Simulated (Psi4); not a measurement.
# CH3BClFSe (SMILES C[Se]B(F)Cl): TPSSh/def2-TZVP (density fitting, sweep point 6)

We compute a single-point energy of CH3BClFSe. 

The calculation is run with Psi4 1.11.

## 1. The molecule

CH3BClFSe: 8 atoms, total charge 0, spin state singlet. As SMILES, `C[Se]B(F)Cl`. The shape is that of a PBE0-D4/def2-TZVP optimisation.

Bond lengths: C1–Se2 1.948 Å, Se2–B3 1.926 Å, B3–F4 1.319 Å, B3–Cl5 1.754 Å, C1–H6 1.088 Å, C1–H7 1.087 Å, C1–H8 1.087 Å. Angles: C1–Se2–B3 100.4°, Se2–B3–F4 118.0°, Se2–B3–Cl5 123.8°, F4–B3–Cl5 118.2°, Se2–C1–H6 106.2°, Se2–C1–H7 109.9°, Se2–C1–H8 109.9°, H6–C1–H7 110.1°, H6–C1–H8 110.1°, H7–C1–H8 110.6°.

## 2. The energy at TPSSh/def2-TZVP (density fitting, sweep point 6)

Contents of calc.py:

```python
import psi4

psi4.set_memory('1600 MB')
psi4.set_num_threads(1)
psi4.core.set_output_file('output.dat', False)

molecule = psi4.geometry("""
0 1
C     -0.840500     0.869800    -0.530900
Se    -0.666200    -0.129700     1.132000
B      0.963300    -1.096500     0.786400
F      1.413400    -1.908400     1.723900
Cl     1.881300    -0.959000    -0.701600
H     -1.750300     1.459700    -0.436800
H      0.017300     1.524600    -0.660400
H     -0.926100     0.182400    -1.368300
units angstrom
symmetry c1
""")

psi4.set_options({
    'basis': 'def2-TZVP',
    'scf_type': 'df',
    'guess': 'sap',
})

energy_value, wavefunction = psi4.energy('tpssh', molecule=molecule, return_wfn=True)
print(f'total energy {energy_value:.8f} hartree = {energy_value * 27.211386:.5f} eV')
```

Launch:

```bash
python calc.py
```

output.dat:

```text
=> Loading Basis Set <=

    Name: DEF2-TZVP
    Role: ORBITAL
    Keyword: BASIS

         ---------------------------------------------------------
                                   SCF
                              RKS Reference
                        1 Threads,   1525 MiB Core
         ---------------------------------------------------------

  ==> Geometry <==

    Molecular point group: c1
    Full point group: C1

    Geometry (in Angstrom), charge = 0, multiplicity = 1:

       Center              X                  Y                   Z               Mass
    ------------   -----------------  -----------------  -----------------  -----------------
         C           -1.073360283575     1.361303068388    -1.146751348575    12.000000000000
         SE          -0.899060283575     0.361803068388     0.516148651425    79.916521800000
         B            0.730439716425    -0.604996931612     0.170548651425    11.009305360000
         F            1.180539716425    -1.416896931612     1.108048651425    18.998403162730
         CL           1.648439716425    -0.467496931612    -1.317451348575    34.968852682000
         H           -1.983160283575     1.951203068388    -1.052651348575     1.007825032230
         H           -0.215560283575     2.016103068388    -1.276251348575     1.007825032230
         H           -1.158960283575     0.673903068388    -1.984151348575     1.007825032230

  Running in c1 symmetry.

  Rotational constants: A =      0.12299  B =      0.05719  C =      0.03933 [cm^-1]
  Rotational constants: A =   3687.06849  B =   1714.64413  C =   1179.15789 [MHz]
  Nuclear repulsion =  401.410028640674341

  Charge       = 0
  Multiplicity = 1
  Electrons    = 74
  Nalpha       = 37
  Nbeta        = 37

  ==> Algorithm <==

  SCF Algorithm Type is DF.
  DIIS enabled.
  MOM disabled.
  Fractional occupation disabled.
  Guess Type is SAP.
  Energy threshold   = 1.00e-06
  Density threshold  = 1.00e-06
  Integral threshold = 1.00e-12

  ==> Primary Basis <==

  Basis Set: DEF2-TZVP
    Blend: DEF2-TZVP
    Number of shells: 74
    Number of basis functions: 196
    Number of Cartesian functions: 223
    Spherical Harmonics?: true
    Max angular momentum: 3

  ==> DFT Potential <==

   => LibXC <=

    Version 7.1.2

   => Composite Functional: TPSSH <=

    TPSSh Hyb-GGA Exchange-Correlation Functional

    Deriv               =              1
    GGA                 =           TRUE
    Meta                =           TRUE

    Exchange Hybrid     =           TRUE
    MP2 Hybrid          =          FALSE

   => Exchange Functionals <=

    0.9000   Tao, Perdew, Staroverov & Scuseria

   => Exact (HF) Exchange <=

    0.1000               HF

   => Correlation Functionals <=

    1.0000   Tao, Perdew, Staroverov & Scuseria

   => LibXC Density Thresholds  <==

    XC_HYB_MGGA_XC_TPSSH:  1.00E-15

   => Molecular Quadrature <=

    Radial Scheme          =       TREUTLER
    Pruning Scheme         =           NONE
    Nuclear Scheme         =       TREUTLER

    Blocking Scheme        =         OCTREE
    BS radius alpha        =              1
    Pruning alpha          =              1
    Radial Points          =             75
    Spherical Points       =            302
    Total Points           =         172070
    Total Blocks           =           1346
    Max Points             =            255
    Max Functions          =            184
    Weights Tolerance      =       1.00E-15

   => Loading Basis Set <=

    Name: (DEF2-TZVP AUX)
    Role: JKFIT
    Keyword: DF_BASIS_SCF

  ==> Integral Setup <==

  DFHelper Memory: AOs need 0.195 GiB; user supplied 0.195 GiB.
  SCF_SUBTYPE=INCORE selected. In-core MEM_DF algorithm will be used.
  Using in-core AOs.

  ==> MemDFJK: Density-Fitted J/K Matrices <==

    J tasked:                   Yes
    K tasked:                   Yes
    wK tasked:                   No
    Memory [MiB]:               199
    Algorithm:                 Core
    Schwarz Cutoff:           1E-12
    Mask sparsity (%):       5.9767
    Fitting Condition:        1E-10

   => Auxiliary Basis Set <=

  Basis Set: (DEF2-TZVP AUX)
    Blend: DEF2-UNIVERSAL-JKFIT
    Number of shells: 191
    Number of basis functions: 675
    Number of Cartesian functions: 857
    Spherical Harmonics?: true
    Max angular momentum: 5

  Cached 50.0% of DFT collocation blocks in 0.830 [GiB].

  Minimum eigenvalue in the overlap matrix is 7.2477911677E-04.
  Reciprocal condition number of the overlap matrix is 1.0196401973E-04.
    Using symmetric orthogonalization.

  ==> Pre-Iterations <==

  ==> SAP guess <==

   => Molecular Quadrature <=

    Radial Scheme          =       TREUTLER
    Pruning Scheme         =           NONE
    Nuclear Scheme         =       TREUTLER

    Blocking Scheme        =         OCTREE
    BS radius alpha        =              1
    Pruning alpha          =              1
    Radial Points          =             75
    Spherical Points       =            302
    Total Points           =         172070
    Total Blocks           =           1346
    Max Points             =            255
    Max Functions          =            184
    Weights Tolerance      =       1.00E-15

   -------------------------------------------------------
    Irrep   Nso     Nmo     Nalpha   Nbeta   Ndocc  Nsocc
   -------------------------------------------------------
     A        196     196      37      37      37       0
   -------------------------------------------------------
    Total     196     196      37      37      37       0
   -------------------------------------------------------

  ==> Iterations <==

                           Total Energy        Delta E     RMS |[F,P]|

   @DF-RKS iter   1: -3024.17794888844173   -3.02418e+03   1.09892e-02 DIIS/ADIIS
   @DF-RKS iter   2: -3019.31630445542805    4.86164e+00   1.42753e-02 DIIS/ADIIS
   @DF-RKS iter   3: -3026.38528542687800   -7.06898e+00   2.09798e-03 DIIS/ADIIS
   @DF-RKS iter   4: -3026.41227875352615   -2.69933e-02   2.16231e-03 DIIS/ADIIS
   @DF-RKS iter   5: -3026.50980094508122   -9.75222e-02   6.58392e-04 DIIS/ADIIS
   @DF-RKS iter   6: -3026.51819865110019   -8.39771e-03   1.34785e-04 DIIS/ADIIS
   @DF-RKS iter   7: -3026.51849178810380   -2.93137e-04   4.14411e-05 DIIS
   @DF-RKS iter   8: -3026.51851283943643   -2.10513e-05   1.71303e-05 DIIS
   @DF-RKS iter   9: -3026.51851640566383   -3.56623e-06   3.80602e-06 DIIS
   @DF-RKS iter  10: -3026.51851662307809   -2.17414e-07   1.02147e-06 DIIS
   @DF-RKS iter  11: -3026.51851663583557   -1.27575e-08   3.02235e-07 DIIS
  Energy and wave function converged.

  ==> Post-Iterations <==

   Electrons on quadrature grid:
      Ntotal   =   73.9999712966 ; deviation = -2.870e-05

    Orbital Energies [Eh]
    ---------------------

    Doubly Occupied:

       1A   -453.608772     2A   -101.384000     3A    -57.862759
       4A    -51.886121     5A    -51.884620     6A    -51.883450
       7A    -24.623118     8A    -10.151969     9A     -9.387527
      10A     -7.750052    11A     -7.132803    12A     -7.128101
      13A     -7.126608    14A     -6.806945    15A     -5.687776
      16A     -5.682950    17A     -5.679006    18A     -2.050242
      19A     -2.049690    20A     -2.046080    21A     -2.042291
      22A     -2.042066    23A     -1.207552    24A     -0.828635
      25A     -0.751803    26A     -0.638859    27A     -0.540432
      28A     -0.468208    29A     -0.454645    30A     -0.451187
      31A     -0.425539    32A     -0.412864    33A     -0.354195
      34A     -0.339522    35A     -0.330854    36A     -0.298371
      37A     -0.247424

    Virtual:

      38A     -0.038626    39A     -0.014968    40A      0.024695
      41A      0.057931    42A      0.074587    43A      0.096208
      44A      0.101372    45A      0.118921    46A      0.119810
      47A      0.125813    48A      0.141335    49A      0.178243
      50A      0.194519    51A      0.207755    52A      0.222581
      53A      0.227071    54A      0.249705    55A      0.277198
      56A      0.291609    57A      0.301483    58A      0.316763
      59A      0.333268    60A      0.357878    61A      0.389067
      62A      0.397372    63A      0.414843    64A      0.420458
      65A      0.444263    66A      0.457610    67A      0.468066
      68A      0.474785    69A      0.486630    70A      0.564766
      71A      0.590177    72A      0.622142    73A      0.645596
      74A      0.653087    75A      0.663944    76A      0.675409
      77A      0.679837    78A      0.719251    79A      0.721844
      80A      0.755763    81A      0.806445    82A      0.834767
      83A      0.861831    84A      0.911176    85A      0.915719
      86A      0.939031    87A      0.963772    88A      0.990897
      89A      1.007625    90A      1.079549    91A      1.119346
      92A      1.129295    93A      1.147471    94A      1.186047
      95A      1.201455    96A      1.268556    97A      1.310587
      98A      1.353496    99A      1.415592   100A      1.426074
     101A      1.449827   102A      1.454365   103A      1.470145
     104A      1.511297   105A      1.526900   106A      1.553664
     107A      1.581799   108A      1.595893   109A      1.636260
     110A      1.641972   111A      1.660871   112A      1.698905
     113A      1.723225   114A      1.765745   115A      1.768411
     116A      1.812929   117A      1.829489   118A      1.844531
     119A      1.863665   120A      1.871740   121A      1.909188
     122A      1.927698   123A      1.981287   124A      2.023124
     125A      2.024336   126A      2.041040   127A      2.065892
     128A      2.078531   129A      2.094314   130A      2.174793
     131A      2.199203   132A      2.200582   133A      2.244217
     134A      2.265260   135A      2.273366   136A      2.306501
     137A      2.325323   138A      2.363411   139A      2.420865
     140A      2.427943   141A      2.480387   142A      2.509154
     143A      2.517334   144A      2.565579   145A      2.570146
     146A      2.625299   147A      2.676070   148A      2.746859
     149A      2.767738   150A      2.783237   151A      2.814589
     152A      2.864757   153A      2.919793   154A      3.052057
     155A      3.076833   156A      3.149208   157A      3.255911
     158A      3.276512   159A      3.285881   160A      3.325021
     161A      3.377388   162A      3.454778   163A      3.472974
     164A      3.550488   165A      3.590427   166A      3.617786
     167A      3.643067   168A      3.700862   169A      3.719033
     170A      3.911833   171A      3.928724   172A      4.221995
     173A      4.263646   174A      4.288443   175A      4.346879
     176A      4.521153   177A      6.859372   178A      6.896004
     179A      6.930552   180A      7.004059   181A      7.057228
     182A      7.109036   183A      7.201715   184A      7.282509
     185A      8.340994   186A      8.405349   187A      8.745581
     188A      8.835766   189A      8.894426   190A     10.722236
     191A     10.811158   192A     11.246207   193A     14.637336
     194A     22.215788   195A     25.182915   196A     57.235085

    Final Occupation by Irrep:
              A
    DOCC [    37 ]
    NA   [    37 ]
    NB   [    37 ]

  @DF-RKS Final Energy: -3026.51851663583557

   => Energetics <=

    Nuclear Repulsion Energy =            401.4100286406743407
    One-Electron Energy =               -5004.9149000210436498
    Two-Electron Energy =                1700.1874388174978776
    DFT Exchange-Correlation Energy =    -123.2010840729643917
    Empirical Dispersion Energy =           0.0000000000000000
    VV10 Nonlocal Energy =                  0.0000000000000000
    Total Energy =                      -3026.5185166358355673

Computation Completed

Properties will be evaluated at   0.000000,   0.000000,   0.000000 [a0]

Properties computed using the SCF density matrix

 Multipole Moments:

 ------------------------------------------------------------------------------------
     Multipole            Electronic (a.u.)      Nuclear  (a.u.)        Total (a.u.)
 ------------------------------------------------------------------------------------

 L = 1.  Multiply by 2.5417464519 to convert [e a0] to [Debye]
 Dipole X            :         -4.0741999            3.6559379           -0.4182620
 Dipole Y            :         -2.0715596            2.6188336            0.5472740
 Dipole Z            :          9.3782193           -9.8568111           -0.4785918
 Magnitude           :                                                    0.8387503

 ------------------------------------------------------------------------------------

	total time  =         27 seconds =       0.45 minutes
```

On the terminal:

```text
total energy -3026.51851664 hartree = -82355.76359 eV
```

Wall time 28 s (1 thread of Intel Xeon Platinum 8488C (Sapphire Rapids), shared host); peak memory 1.3 GiB.

## 3. Outcome

Level: TPSSh/def2-TZVP (density fitting, sweep point 6).

```
     quantity           value
 total energy  -3026.51852 Eh
dipole moment          2.13 D
  HOMO energy        -6.73 eV
  LUMO energy        -1.05 eV
HOMO–LUMO gap         5.68 eV
```
